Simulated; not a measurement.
# LiGeN: one candidate of a structure search, part 2 of 2

Aim: relax a trial structure of LiGeN and see where it ends.

DFT PBE, scalar-relativistic, plane waves, PAW. The steps go on from the part before.

**4. Final relaxation**

The end of the coarse run is made exact in the group found at a tolerance of 0.06 Å and reduced to its primitive cell.

input.yaml reads:

```yaml
crystal:
  lattice:
    - [3.1479666338, 0.0, 0.0]
    - [0.0, 3.1479666338, 0.0]
    - [0.0, 0.0, 3.7811393094]
  atoms:
    - { symbol: Li, position: [0.5, 0.5, 0.0] }
    - { symbol: Ge, position: [0.0, 0.0, 0.5] }
    - { symbol: "N", position: [0.0, 0.0, 0.0] }
basis:
  ecutwfc: 420
kpoints:
  mp_grid: { grid: [14, 14, 12] }
hamiltonian:
  xc: pbe
scf:
  occupations: { method: gaussian, width: 0.1 }
output:
  forces: true
  stress: true
  eigenvalues: true
  write_density: true
  write_potential: true
  elf: true
  volumetric_format: npy
relax:
  adjacent_minimum: "off"
  f_tol: 0.01
  max_steps: 80
  cell: { stress_tol: 0.05 }
```

Command:

```
dft run input.yaml --threads 1 --pin off --max-ram 2560MiB --backend cpu --events-out ev --progress --plain --runs-dir out
```

Log:

```text
Warning: RAYON_NUM_THREADS=1 ignored (pool sized by the plan → 1); use --threads N
Engine: dft, aarch64-unknown-linux-gnu
Pseudopotentials: kind: paw
Pseudopotential: Li, paw, valence charge 3, recommended cutoff 420 eV (normal), Li.paw
Pseudopotential: Ge, paw, valence charge 14, recommended cutoff 420 eV (normal), Ge.paw
Pseudopotential: N, paw, valence charge 5, recommended cutoff 420 eV (normal), N.paw
Functional definition: PBE
  parameter kappa = 0.804
  parameter beta = 0.06672455060314922
  exchange = pbe_x(kappa = kappa, mu = beta*pi^2/3)
  correlation = pbe_c(beta = beta)
Crystal: 3 atoms, lattice volume = 37.470 Å³
Basis set: ecut = 420 eV, 733 PW (Γ), exchange–correlation on 48×48×54 points (8 copies of the dense FFT grid, shifted against one another)
Bands: 15, of which v1, the nominal top of the filled ones, is band 11 counted from 1 (10 counted from 0)
Symmetry: 16 space group operations
Space group: P4/mmm (ITA 123), of the structure as read, at distance tolerance 3.3e-5 Å
k-points: 252 of 2352
Non-local potential: Li, projectors of the file, l = 0: 3, l = 1: 2, l = 2: 1
Non-local potential: Ge, projectors of the file, l = 0: 2, l = 1: 2, l = 2: 3, l = 3: 1
Non-local potential: N, projectors of the file, l = 0: 2, l = 1: 2, l = 2: 1
PAW form: soft (Blöchl's): semilocal exchange-correlation on the pseudo side does not see the compensation charge
PAW one-centre angular grid: Li, 110 points (default); XC on 64 Gauss nodes
PAW one-centre angular grid: Ge, 590 points (default); XC on 64 Gauss nodes
PAW one-centre angular grid: N, 110 points (default); XC on 64 Gauss nodes
Initial density: superposition of atomic densities (neutral atoms: chi_scale 0, normalization atom), corrected by the library's trained network
Initial wavefunctions: pseudopotential atomic-orbital guess
Functional: x = pbe(κ = 0.804, μ = 0.2195149727645171), c = pbe(β = 0.06672455060314922)
SCF iter   1: F=—  HF=-4883.392783 eV  |F-HF|=—  |Δ(HF+E_count)|=         —  Δρ=9.22e-3  dr2=6.91e-2  ethr=1.77e-3  ⟨swp⟩=5.0  Hψ=18388  notcnv=0
preconditioner: auto → none  [metal: Δε(μ)=0.061 eV  Ē_g=20.671 eV  σ=0.100 eV  W_gap=0.33  n_scr=6 (ndim 8)  ℏωp=27.1 eV  f_vac=0.000  D(μ)=0.39/eV (n_scr^D=0)  sad-step TF]
SCF iter   2: F=—  HF=-4883.384898 eV  |F-HF|=—  |Δ(HF+E_count)|=   7.89e-3  Δρ=6.83e-3  dr2=3.99e-2  ethr=3.14e-4  ⟨swp⟩=1.0  Hψ=5797  notcnv=0
SCF iter   3: F=—  HF=-4883.375747 eV  |F-HF|=—  |Δ(HF+E_count)|=   9.15e-3  Δρ=2.20e-3  dr2=3.65e-3  ethr=1.81e-4  ⟨swp⟩=1.5  Hψ=3908  notcnv=0
SCF iter   4: F=—  HF=-4883.374689 eV  |F-HF|=—  |Δ(HF+E_count)|=   1.06e-3  Δρ=4.16e-4  dr2=3.39e-5  ethr=1.66e-5  ⟨swp⟩=2.4  Hψ=6043  notcnv=0
SCF iter   5: F=—  HF=-4883.374692 eV  |F-HF|=—  |Δ(HF+E_count)|=   2.32e-6  Δρ=1.19e-4  dr2=2.51e-6  ethr=1.54e-7  ⟨swp⟩=2.0  Hψ=5016  notcnv=0
SCF iter   6: F=-4883.374690 eV  HF=-4883.374690 eV  |F-HF|=9.22e-9  |Δ(HF+E_count)|=   1.89e-6  Δρ=1.79e-5  dr2=7.02e-8  ethr=4.55e-10  ⟨swp⟩=6.7  Hψ=25745  notcnv=0
the search or the solves at the SCF's close seem to have found levels that the self-consistency loop had missed (the run counts 1). By its estimate they hold under 1e-12 electrons; where the run keeps them, the occupations were computed again with them
SCF 1 converged in 6 iterations: F = -4883.374690 eV  dr2 = 7.02e-8
relax step   1: F+E_penalty+E_count = -4883.37468982 eV  Δ(F+E_penalty+E_count) = +0.000e0 eV  max|allowed force component| = 2.879e-29 eV/Å  Δτ_max = 0.0000 Å  P = +1.249 GPa  Ω = 37.470 Å³  (6 SCF iters, dr2 threshold 1.00e-7 eV, accepted)
Crystal: 3 atoms, lattice volume = 37.977 Å³
Basis set: ecut = 420 eV, 757 PW (Γ), exchange–correlation on 48×48×54 points (8 copies of the dense FFT grid, shifted against one another)
Initial density: handed on by an earlier stage of this run
Initial wavefunctions: those handed on with the density
iter 1 solved again at ethr=6.68e-6 eV; its pass at ethr=3.10e-3 eV (dr2=1.47e-3 eV) is discarded
SCF iter   1: F=—  HF=-4883.376831 eV  |F-HF|=—  |Δ(HF+E_count)|=         —  Δρ=1.57e-3  dr2=1.40e-3  ethr=6.68e-6  ⟨swp⟩=2.5  Hψ=21875  notcnv=0
preconditioner: auto → none  [metal: Δε(μ)=0.040 eV  Ē_g=20.600 eV  σ=0.100 eV  W_gap=0.21  n_scr=6 (ndim 8)  ℏωp=26.9 eV  f_vac=0.000  D(μ)=0.40/eV (n_scr^D=0)]
SCF iter   2: F=—  HF=-4883.376531 eV  |F-HF|=—  |Δ(HF+E_count)|=   3.00e-4  Δρ=4.42e-4  dr2=9.85e-5  ethr=6.38e-6  ⟨swp⟩=1.5  Hψ=3944  notcnv=0
SCF iter   3: F=—  HF=-4883.376479 eV  |F-HF|=—  |Δ(HF+E_count)|=   5.22e-5  Δρ=6.77e-5  dr2=9.40e-7  ethr=4.48e-7  ⟨swp⟩=1.9  Hψ=4211  notcnv=0
iter 4 did not close the SCF: its close was put off for the readings that it lacked (scf_convergence_deferred on its scf_iter line)
SCF iter   4: F=-4883.376480 eV  HF=-4883.376480 eV  |F-HF|=3.10e-9  |Δ(HF+E_count)|=   4.68e-7  Δρ=8.25e-6  dr2=1.29e-8  ethr=4.27e-9  ⟨swp⟩=2.0  Hψ=4942  notcnv=0
iter 5 did not close the SCF: its close was put off for the readings that it lacked (scf_convergence_deferred on its scf_iter line)
SCF iter   5: F=-4883.376480 eV  HF=-4883.376480 eV  |F-HF|=4.36e-9  |Δ(HF+E_count)|=   9.49e-9  Δρ=2.26e-6  dr2=1.32e-9  ethr=5.86e-11  ⟨swp⟩=2.0  Hψ=6221  notcnv=0
SCF iter   6: F=-4883.376480 eV  HF=-4883.376480 eV  |F-HF|=9.09e-12  |Δ(HF+E_count)|=   1.77e-9  Δρ=5.60e-7  dr2=5.77e-11  ethr=6.01e-12  ⟨swp⟩=4.1  Hψ=18076  notcnv=0
SCF 2 converged in 6 iterations: F = -4883.376480 eV  dr2 = 5.77e-11
relax step   2: F+E_penalty+E_count = -4883.37647962 eV  Δ(F+E_penalty+E_count) = -1.790e-3 eV  max|allowed force component| = 3.123e-31 eV/Å  Δτ_max = 0.0000 Å  P = +0.522 GPa  Ω = 37.977 Å³  energy of the carried Pulay correction = -8.406e-4 eV  (6 SCF iters, dr2 threshold 3.00e-7 eV, accepted)
Crystal: 3 atoms, lattice volume = 38.278 Å³
iter 1 solved again at ethr=2.45e-6 eV; its pass at ethr=3.10e-3 eV (dr2=5.39e-4 eV) is discarded
SCF iter   1: F=—  HF=-4883.376589 eV  |F-HF|=—  |Δ(HF+E_count)|=         —  Δρ=9.76e-4  dr2=5.24e-4  ethr=2.45e-6  ⟨swp⟩=2.3  Hψ=21367  notcnv=0
preconditioner: auto → none  [metal: Δε(μ)=0.053 eV  Ē_g=20.562 eV  σ=0.100 eV  W_gap=0.28  n_scr=6 (ndim 8)  ℏωp=26.8 eV  f_vac=0.000  D(μ)=0.39/eV (n_scr^D=0)]
SCF iter   2: F=—  HF=-4883.376481 eV  |F-HF|=—  |Δ(HF+E_count)|=   1.08e-4  Δρ=2.66e-4  dr2=3.71e-5  ethr=2.38e-6  ⟨swp⟩=1.6  Hψ=3970  notcnv=0
SCF iter   3: F=—  HF=-4883.376449 eV  |F-HF|=—  |Δ(HF+E_count)|=   3.26e-5  Δρ=4.32e-5  dr2=3.05e-7  ethr=1.69e-7  ⟨swp⟩=2.0  Hψ=4409  notcnv=0
iter 4 did not close the SCF: its close was put off for the readings that it lacked (scf_convergence_deferred on its scf_iter line)
SCF iter   4: F=-4883.376449 eV  HF=-4883.376449 eV  |F-HF|=5.45e-8  |Δ(HF+E_count)|=   2.39e-7  Δρ=8.69e-6  dr2=1.97e-8  ethr=1.38e-9  ⟨swp⟩=2.0  Hψ=6216  notcnv=0
iter 5 did not close the SCF: its close was put off for the readings that it lacked (scf_convergence_deferred on its scf_iter line)
SCF iter   5: F=-4883.376449 eV  HF=-4883.376449 eV  |F-HF|=1.78e-10  |Δ(HF+E_count)|=   2.10e-8  Δρ=1.61e-6  dr2=1.18e-9  ethr=8.97e-11  ⟨swp⟩=2.0  Hψ=6189  notcnv=0
SCF iter   6: F=-4883.376449 eV  HF=-4883.376449 eV  |F-HF|=2.55e-11  |Δ(HF+E_count)|=  1.34e-10  Δρ=3.83e-7  dr2=4.68e-11  ethr=5.36e-12  ⟨swp⟩=4.0  Hψ=18034  notcnv=0
SCF 3 converged in 6 iterations: F = -4883.376449 eV  dr2 = 4.68e-11
relax step   3: F+E_penalty+E_count = -4883.37644879 eV  Δ(F+E_penalty+E_count) = +3.083e-5 eV  max|allowed force component| = 1.282e-30 eV/Å  Δτ_max = 0.0000 Å  P = +0.022 GPa  Ω = 38.278 Å³  energy of the carried Pulay correction = -1.325e-3 eV  (6 SCF iters, dr2 threshold 3.00e-7 eV, accepted)
[... 13 lines left out ...]
relax step   4: F+E_penalty+E_count = -4883.37644028 eV  Δ(F+E_penalty+E_count) = +8.508e-6 eV  max|allowed force component| = 1.298e-30 eV/Å  Δτ_max = 0.0000 Å  P = +0.000 GPa  Ω = 38.284 Å³  energy of the carried Pulay correction = -1.334e-3 eV  (6 SCF iters, accepted)
[... 11 lines left out ...]
relax step   5: F+E_penalty+E_count = -4883.37792979 eV  Δ(F+E_penalty+E_count) = -1.490e-3 eV  max|allowed force component| = 1.602e-30 eV/Å  Δτ_max = 0.0000 Å  P = +0.054 GPa  Ω = 38.284 Å³  stress off target by 6.29e-2 GPa  SCF on the basis re-selected at this cell (its energy is not comparable with the rows above)  (6 SCF iters)
[... 14 lines left out ...]
relax step   6: F+E_penalty+E_count = -4883.37787098 eV  Δ(F+E_penalty+E_count) = +5.882e-5 eV  max|allowed force component| = 1.315e-30 eV/Å  Δτ_max = 0.0000 Å  P = +0.002 GPa  Ω = 38.325 Å³  energy of the carried Pulay correction = -6.692e-5 eV  (6 SCF iters, accepted)
iter 1 solved again at ethr=1.48e-7 eV; its pass at ethr=3.10e-3 eV (dr2=3.25e-5 eV) is discarded
SCF iter   1: F=—  HF=-4883.377967 eV  |F-HF|=—  |Δ(HF+E_count)|=         —  Δρ=4.88e-6  dr2=1.79e-9  ethr=1.48e-7  ⟨swp⟩=2.9  Hψ=27070  notcnv=0
eigensolver tolerance schedule: the retry pair's looser diagonalisation over-reported the residual by 18154.07 of it (diagonalisation noise at 6.44 of the residual, at the tolerance the schedule requests for it); recorded, not acted on — ethr = c·dr2/N_el stays at c = 1.0e-1
preconditioner: auto → none  [metal: Δε(μ)=0.056 eV  Ē_g=20.558 eV  σ=0.100 eV  W_gap=0.30  n_scr=6 (ndim 8)  ℏωp=26.8 eV  f_vac=0.000  D(μ)=0.39/eV (n_scr^D=0)]
SCF iter   2: F=—  HF=-4883.377943 eV  |F-HF|=—  |Δ(HF+E_count)|=   2.39e-5  Δρ=2.61e-6  dr2=8.46e-10  ethr=8.14e-12  ⟨swp⟩=3.4  Hψ=8328  notcnv=0
SCF iter   3: F=—  HF=-4883.377943 eV  |F-HF|=—  |Δ(HF+E_count)|=  8.08e-10  Δρ=1.11e-6  dr2=7.10e-11  ethr=3.84e-12  ⟨swp⟩=2.0  Hψ=5043  notcnv=0
iter 4 did not close the SCF: its close was put off for the readings that it lacked (scf_convergence_deferred on its scf_iter line)
SCF iter   4: F=-4883.377943 eV  HF=-4883.377943 eV  |F-HF|=7.28e-12  |Δ(HF+E_count)|=  3.67e-10  Δρ=2.13e-7  dr2=1.02e-11  ethr=1.00e-12  ⟨swp⟩=2.5  Hψ=5890  notcnv=0
iter 5 did not close the SCF: its close was put off for the readings that it lacked (scf_convergence_deferred on its scf_iter line)
SCF iter   5: F=-4883.377943 eV  HF=-4883.377943 eV  |F-HF|=0.00e0  |Δ(HF+E_count)|=  9.09e-13  Δρ=7.89e-8  dr2=1.62e-12  ethr=1.00e-12  ⟨swp⟩=1.0  Hψ=3780  notcnv=0
iter 6 did not close the SCF: its close was put off for the readings that it lacked (scf_convergence_deferred on its scf_iter line)
SCF iter   6: F=-4883.377943 eV  HF=-4883.377943 eV  |F-HF|=2.73e-12  |Δ(HF+E_count)|=  1.82e-12  Δρ=2.38e-8  dr2=1.73e-13  ethr=1.00e-12  ⟨swp⟩=1.0  Hψ=3780  notcnv=0
iter 7 did not close the SCF: its close was put off for the readings that it lacked (scf_convergence_deferred on its scf_iter line)
SCF iter   7: F=-4883.377943 eV  HF=-4883.377943 eV  |F-HF|=9.09e-13  |Δ(HF+E_count)|=  3.64e-12  Δρ=7.57e-9  dr2=1.77e-14  ethr=1.00e-12  ⟨swp⟩=1.0  Hψ=3780  notcnv=0
SCF iter   8: F=-4883.377943 eV  HF=-4883.377943 eV  |F-HF|=1.82e-12  |Δ(HF+E_count)|=  1.82e-12  Δρ=2.38e-9  dr2=1.68e-15  ethr=1.00e-12  ⟨swp⟩=2.7  Hψ=11769  notcnv=0
SCF 7 converged in 8 iterations: F = -4883.377943 eV  dr2 = 1.68e-15
relax step   7: F+E_penalty+E_count = -4883.37794286 eV  Δ(F+E_penalty+E_count) = -7.189e-5 eV  max|allowed force component| = 1.315e-30 eV/Å  Δτ_max = 0.0000 Å  P = +0.003 GPa  Ω = 38.325 Å³  stress off target by 3.69e-3 GPa  SCF on the basis re-selected at this cell (its energy is not comparable with the rows above)  (8 SCF iters)
basis re-selected at this cell: Δ(F+E_penalty+E_count) = -7.189e-5 eV, ΔP = +0.001 GPa vs the last step (what re-selecting the basis moved, of the pressure what is left beyond the Pulay correction that the steps carried, after the strain that the cell walked since its last selection, with what the two solves' SCF thresholds leave and, on support functions, any second-order correction that the steps lacked; it is no measure of the basis error at this ecutwfc). This SCF's stress stands 3.69e-3 GPa from its target on what of the cell is left free (relax.cell.stress_tol is 5.00e-2 GPa) and its largest allowed force component is 1.31e-30 eV/Å (relax.f_tol is 1.00e-2 eV/Å): within both
SCF converged after 8 iterations
Free energy (F): -4883.377943 eV
Harris-Foulkes:  -4883.377943 eV  (|F-HF|=1.82e-12)
Internal energy: -4883.376011 eV  (E = F + TS)
E sigma→0 (E₀):  -4883.376977 eV
Entropy (-TS):   -0.001932 eV (-0.644 meV/atom)
Fermi energy:    7.369886 eV
--- Per-component energies (eV) ---
  E_band       = -232.482819
  E_kinetic    = 261.103703
  E_local      = -2735.855624  (includes V_loc(G=0)·N_el)
  E_nonlocal   = 431.304918
  E_hartree    = 1153.919092
  E_xc         = -145.877367
  E_vxc        = -154.123874  (∫ρ·V_xc dr)
  E_paw        = -2167.059552  (= ΣΔE_a)
  E_vpaw       = -342.750522  (= ΣTr[D̂ρ^β])
  E_aug_tail   = 0.000395  (compensation charges beyond the density's cutoff)
  E_ewald      = -1680.911576
  E_smearing   = -0.001932  (= −TS)
  E_closure    = 0.000000  (closes the sum)
  Σ components = -4883.377943   (vs F -4883.377943, Δ=0.00e0)
--- Forces (eV/Å), atoms counted from 1 ---
  atom   1  Li    -0.00000000    -0.00000000     0.00000000
  atom   2  Ge     0.00000000     0.00000000     0.00000000
  atom   3  N      0.00000000     0.00000000     0.00000000
  max |Σ_I F_I| component: 1.97e-30 eV/Å
--- Stress (GPa, compression-positive) ---
        0.003693      -0.000000      -0.000000
       -0.000000       0.003693      -0.000000
       -0.000000      -0.000000       0.001733
  P = ⅓ Tr σ = 0.0030 GPa (0.030 kbar)
--- Band table (eV; the first three rows and the last of 252) ---
  k-point 0: bands = ["-37.7033", "-17.2344", "-17.1995", "-17.1468", "-17.0657", "-17.0657", "-7.8863", "1.3887", "1.7987", "5.5747", "5.5747", "13.8344", "13.8344", "13.9624", "14.6632"]
  k-point 1: bands = ["-37.7033", "-17.2307", "-17.1995", "-17.1468", "-17.0662", "-17.0662", "-7.8481", "0.2830", "2.9900", "5.6174", "5.6174", "13.6710", "13.6710", "14.0298", "14.7188"]
  k-point 2: bands = ["-37.7032", "-17.2208", "-17.1994", "-17.1467", "-17.0676", "-17.0676", "-7.7365", "-0.8848", "4.4061", "5.7395", "5.7395", "13.2423", "13.2423", "14.2279", "14.3005"]
  k-point 251: bands = ["-37.6929", "-17.1801", "-17.1551", "-17.1219", "-17.0901", "-17.0901", "-6.2825", "-0.7992", "4.1437", "4.1437", "6.1684", "6.1684", "10.4221", "12.0442", "15.9062"]
--- Relaxed structure (5 steps of the walk, 5 accepted, 2 SCFs on fresh bases) ---
  F+E_penalty+E_count = -4883.37794286 eV   max|allowed force component| = 1.315e-30 eV/Å   (the final SCF, on the basis selected at the relaxed cell)
  cell:  # Å, volume = 38.3254 Å³
    - [3.179140111301295, 6.341290912913809e-34, 3.9406593530250095e-33]
    - [2.7176961055344893e-34, 3.179140111301295, 1.8117974036896595e-34]
    - [4.733271891986734e-33, 2.176216961832981e-34, 3.7919911422523542]
  atoms:
    - { symbol: Li, position: [0.5, 0.5, 6.628246454746115e-35] }
    - { symbol: Ge, position: [-5.063554086541834e-35, -1.5368718432012745e-34, 0.5] }
    - { symbol: N, position: [1.8472160966881977e-35, -1.5388135952384924e-34, -3.6660435075443745e-35] }
```

Run time: 63 s. Hardware: 1 thread of Arm Neoverse V1, shared host; peak memory 0.43 GiB.

Step by step:

| step | energy from step 1 (eV/cell) | largest force component (eV/Å) | pressure (GPa) | volume (Å³) |
| --- | --- | --- | --- | --- |
| 1 | 0.0000 | 0.0000 | 1.25 | 37.47 |
| 2 | -0.0018 | 0.0000 | 0.52 | 37.98 |
| 3 | -0.0018 | 0.0000 | 0.02 | 38.28 |
| 4 | -0.0018 | 0.0000 | 0.00 | 38.28 |
| 5 | -0.0032 | 0.0000 | 0.05 | 38.28 |
| 6 | -0.0032 | 0.0000 | 0.00 | 38.33 |
| 7 | -0.0033 | 0.0000 | 0.00 | 38.33 |

Step 1 is the start. Steps 5, 7 each repeat the geometry before them on a plane-wave basis chosen anew, so the energy can jump there without any move.

|  | before | after | change |
| --- | --- | --- | --- |
| a (Å) | 3.148 | 3.179 | +1.0 % |
| b (Å) | 3.148 | 3.179 | +1.0 % |
| c (Å) | 3.781 | 3.792 | +0.3 % |
| volume (Å³/atom) | 12.49 | 12.78 | +2.3 % |
| shortest distance (Å) | 1.891 | 1.896 | +0.3 % |
| space group (0.01 Å) | P4/mmm | P4/mmm | same |

Forces and stress were held to the start's 16 operations: a distortion of lower symmetry was not tested.

Density in a lattice plane of the grid's cell (edges 3.18 and 3.79 Å, at 1.000 of the third edge), which holds Ge and N.

Ten even steps from ' ' (0.08 e/Å³) to '@' (50.38 e/Å³):
```
                                        
                                        
                                        
                                        
                                        
                                        
                                        
::::..                              ..::
##++::                              ::++
@@##--..                          ..--##
##++::                              ::++
::::..                              ..::
                                        
                                        
                                        
                                        
                                        
                                        
                                        
                                        
```
Columns run along the first of these edges and rows up along the second, over one cell in 20 and 20 even steps from the bottom left corner. Atoms in the plane (fractional): Ge at (1.00, 0.50), N at (0.00, 1.00).

ELF in the same plane.

Ten even steps from '0' (0.01) to '9' (0.84):
```
13699985310135899963
67899874210124789987
88888753200023578888
77776542110112456777
55554432111112344555
33444333221223334443
22233444332334443322
00123444443444443210
00013445544455443100
00012445554555442100
00013445544455443100
00123444443444443210
22233444332334443322
33444333221223334443
55554432111112344555
77776542110112456777
88888753200023578888
67899874210124789987
13699985310135899963
02589986310136899852
```
Columns run along the first of these edges and rows up along the second, over one cell in 20 and 20 even steps from the bottom left corner. Atoms in the plane (fractional): Ge at (1.00, 0.50), N at (0.00, 1.00).

Both are smooth fields of the valence electrons: close to the nuclei they are not physical.

The highest ELF values outside the cores: 0.86 in the shell around N, 0.7 Å from N; 0.52 beside Ge, off the lines to its neighbours, 1.3 Å from Ge; 0.50 on the Ge–Ge line, 1.3 Å from Ge.

**5. Summary of results**

The summary covers parts 1 to 2. Changes of volume or cell count from the first structure of part 1.

```
                                                              quantity                                                                      value
                                symmetry at the end (tolerance 0.05 Å)                                               space group P4/mmm (No. 123)
                                                     conventional cell  a = 3.179 Å, b = 3.179 Å, c = 3.792 Å, α = 90.00°, β = 90.00°, γ = 90.00°
                                                                volume                                                              12.78 Å³/atom
energy over the elements (uncorrected; H, N, O, F and Cl as molecules)                                                              +0.10 eV/atom
                                                       gap on the mesh                                                               none (metal)
```

What this shows: The symmetry goes from space group P-1 (No. 2) to space group P4/mmm (No. 123), and the volume per atom shrinks by 19.3 % from the first guess. The formation energy is positive, so the separate elements lie lower. No finished test with a distortion of lower symmetry is shown, so the end may be a saddle point.
